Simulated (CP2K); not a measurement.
# CH9BOSi2 (SMILES [SiH3]BCO[SiH3]) at GFN0-xTB

Aim: the energy difference between two shapes of CH9BOSi2 at GFN0-xTB, from 2 runs. 

Program for the calculation: CP2K 2026.2.

3 further runs of the same task are left out: 1 that didn't finish, 2 set aside as unsound or not needed.

**1. The molecule**

CH9BOSi2: 14 atoms, total charge 0, spin state singlet. SMILES: `[SiH3]BCO[SiH3]`. The coordinates come from a GFN2-xTB relaxation. This is one conformer, not always the lowest.

Bond lengths: Si1–B2 1.960 Å, B2–C3 1.570 Å, C3–O4 1.415 Å, O4–Si5 1.616 Å, Si1–H6 1.475 Å, Si1–H7 1.474 Å, Si1–H8 1.466 Å, B2–H9 1.172 Å, C3–H10 1.102 Å, C3–H11 1.102 Å, Si5–H12 1.469 Å, Si5–H13 1.469 Å, Si5–H14 1.452 Å. Some angles: Si1–B2–C3 119.9°, B2–C3–O4 113.8°, C3–O4–Si5 129.8°, Si1–B2–H9 124.4°, C3–B2–H9 115.6°, B2–Si1–H6 113.0°, B2–Si1–H7 111.5°, B2–Si1–H8 116.2°, B2–C3–H10 111.1°, B2–C3–H11 109.7°.

**2. The energy at GFN0-xTB**

qs.inp

```
&GLOBAL
   PROJECT_NAME qs
   RUN_TYPE ENERGY
   PRINT_LEVEL MEDIUM
&END
&FORCE_EVAL
   METHOD Quickstep
   &DFT
      &QS
         METHOD XTB
         EPS_DEFAULT 1.0E-10
         &XTB
            GFN_TYPE 0
            CHECK_ATOMIC_CHARGES F
         &END
      &END
      &POISSON
         PERIODIC NONE
         POISSON_SOLVER ANALYTIC
      &END
      &SCF
         SCF_GUESS ATOMIC
         EPS_SCF 1.0E-07
         MAX_SCF 150
         ADDED_MOS 2
         &DIAGONALIZATION
            ALGORITHM STANDARD
         &END
         &MIXING
            METHOD DIRECT_P_MIXING
            ALPHA 0.4
         &END
         &SMEAR ON
            METHOD FERMI_DIRAC
            ELECTRONIC_TEMPERATURE [K] 300
         &END
      &END
      &PRINT
         &MOMENTS
            PERIODIC F
            REFERENCE COM
            MAX_MOMENT 1
         &END
         &MO ON
            ENERGIES T
            OCCUPATION_NUMBERS T
            NDIGITS 6
            &EACH
               QS_SCF 0
            &END
            ADD_LAST NUMERIC
         &END
         &HIRSHFELD OFF
         &END
      &END
   &END
   &SUBSYS
      &CELL
         ABC 13.8 13.1 11.2
         PERIODIC NONE
      &END
      &COORD
         Si     4.973210     7.347540     6.126435
         B      6.763900     8.064600     6.472155
         C      8.030890     7.267510     5.999515
         O      7.726370     6.085130     5.284605
         Si     8.685910     4.853220     4.867865
         H      4.001000     7.689310     7.182085
         H      4.396910     7.908580     4.891175
         H      4.874170     5.890900     5.992445
         H      6.977510     9.079650     7.018005
         H      8.682280     7.894790     5.370385
         H      8.655340     7.012240     6.871505
         H      9.272790     4.218520     6.055555
         H      9.799000     5.296020     4.017915
         H      7.720590     4.020350     4.173335
      &END
   &END
&END
```

Started as:

```bash
$ OMP_NUM_THREADS=1 cp2k.psmp -i qs.inp -o qs.out
```

Output:

```text
CP2K| version string:                                       CP2K version 2026.2
[...]
 GLOBAL| Method name                                                        CP2K
[...]
 GLOBAL| Run type                                                         ENERGY
[...]
                             - Atoms:                                         14
[...]
                             - Spherical basis functions:                     48
[...]
 Number of electrons:                                                         30
[...]
  Fermi energy:                                                -0.31847689386330
[...]
 TB_DIPOLE| Moment [Debye]          1.83476193       1.72061573       1.02704994
 TB_DIPOLE| Derivative [a.u.]       0.00000000       0.00000000       0.00000000
[...]
 ENERGY| Total FORCE_EVAL ( QS ) energy [hartree]            -15.345914711703191
[...]
```

Run time: 0.42 s. Hardware: 1 thread of Arm Neoverse N1, shared host; peak memory 0.14 GiB.

**3. The distorted shape, same level**

molecule.inp

```
&GLOBAL
  PROJECT_NAME molecule
  RUN_TYPE ENERGY
  PRINT_LEVEL MEDIUM
&END GLOBAL

&FORCE_EVAL
  METHOD QS
  &DFT
    CHARGE 0
    MULTIPLICITY 1
    &QS
      METHOD XTB
      EPS_DEFAULT 1.0E-10
      &XTB
        GFN_TYPE 0
        CHECK_ATOMIC_CHARGES F
      &END XTB
    &END QS
    &POISSON
      PERIODIC NONE
      POISSON_SOLVER ANALYTIC
    &END POISSON
    &SCF
      SCF_GUESS ATOMIC
      EPS_SCF 1.0E-07
      MAX_SCF 150
      ADDED_MOS 2
      &DIAGONALIZATION
        ALGORITHM STANDARD
      &END DIAGONALIZATION
      &MIXING
        METHOD DIRECT_P_MIXING
        ALPHA 0.4
      &END MIXING
      &SMEAR ON
        METHOD FERMI_DIRAC
        ELECTRONIC_TEMPERATURE [K] 300
      &END SMEAR
    &END SCF
    &PRINT
      &MOMENTS
        PERIODIC F
        REFERENCE COM
        MAX_MOMENT 1
      &END MOMENTS
      &MO ON
        ENERGIES T
        OCCUPATION_NUMBERS T
        NDIGITS 6
        &EACH
          QS_SCF 0
        &END EACH
        ADD_LAST NUMERIC
      &END MO
      &HIRSHFELD OFF
      &END HIRSHFELD
    &END PRINT
  &END DFT
  &SUBSYS
    &CELL
      ABC [angstrom] 13.8 13.1 11.1
      PERIODIC NONE
    &END CELL
    &COORD
      Si     4.941823     7.347502     5.970024
      B      6.705852     8.057338     6.394672
      C      7.974179     7.154300     5.866755
      O      7.683211     6.099314     5.202730
      Si     8.633189     4.804656     4.875012
      H      3.997978     7.595380     7.110087
      H      4.362343     7.887890     4.815997
      H      4.755909     5.761254     5.896102
      H      7.006071     9.095898     6.911536
      H      8.713979     7.860866     5.352458
      H      8.638508     6.959605     6.715486
      H      9.173594     4.121758     6.027093
      H      9.802022     5.198980     3.989913
      H      7.687456     4.004102     4.099567
    &END COORD
  &END SUBSYS
&END FORCE_EVAL
```

Started as:

```bash
$ OMP_NUM_THREADS=1 cp2k.psmp -i molecule.inp > molecule.out 2>&1
```

Output:

```text
CP2K| version string:                                       CP2K version 2026.2
[...]
 GLOBAL| Method name                                                        CP2K
[...]
 GLOBAL| Run type                                                         ENERGY
[...]
                             - Atoms:                                         14
[...]
                             - Spherical basis functions:                     48
[...]
 Number of electrons:                                                         30
[...]
  Fermi energy:                                                -0.31943438658899
[...]
 TB_DIPOLE| Moment [Debye]          1.56132797       1.91426637       0.85449066
 TB_DIPOLE| Derivative [a.u.]       0.00000000       0.00000000       0.00000000
[...]
 ENERGY| Total FORCE_EVAL ( QS ) energy [hartree]            -15.317251185590152
[...]
```

Run time: 0.42 s. Hardware: 1 thread of Arm Neoverse N1, shared host; peak memory 0.14 GiB.

**4. Summary of results**

Level: GFN0-xTB.

| quantity | value |
| --- | --- |
| first shape: total energy | -15.34591 Eh |
| first shape: dipole moment (from atomic charges alone) | 2.72 D |
| first shape: HOMO energy | -10.48 eV |
| first shape: LUMO energy | -7.77 eV |
| first shape: HOMO–LUMO gap | 2.71 eV |
| first shape: dispersion energy | -12.63 kJ/mol |
| distorted shape: total energy | -15.31725 Eh |
| distorted shape: dipole moment (from atomic charges alone) | 2.61 D |
| distorted shape: HOMO energy | -10.45 eV |
| distorted shape: LUMO energy | -7.80 eV |
| distorted shape: HOMO–LUMO gap | 2.65 eV |
| distorted shape: dispersion energy | -12.68 kJ/mol |
| energy change with the atoms displaced | 0.780 eV |

With the atoms displaced the energy rises by 0.78 eV (75.3 kJ/mol). The first shape isn't relaxed at this level, so the change isn't measured from a minimum. The dipole (first shape) comes from point charges on the atoms alone, without atomic dipoles, so it is partial. The dipole (distorted shape) comes from point charges on the atoms alone, without atomic dipoles, so it is partial.
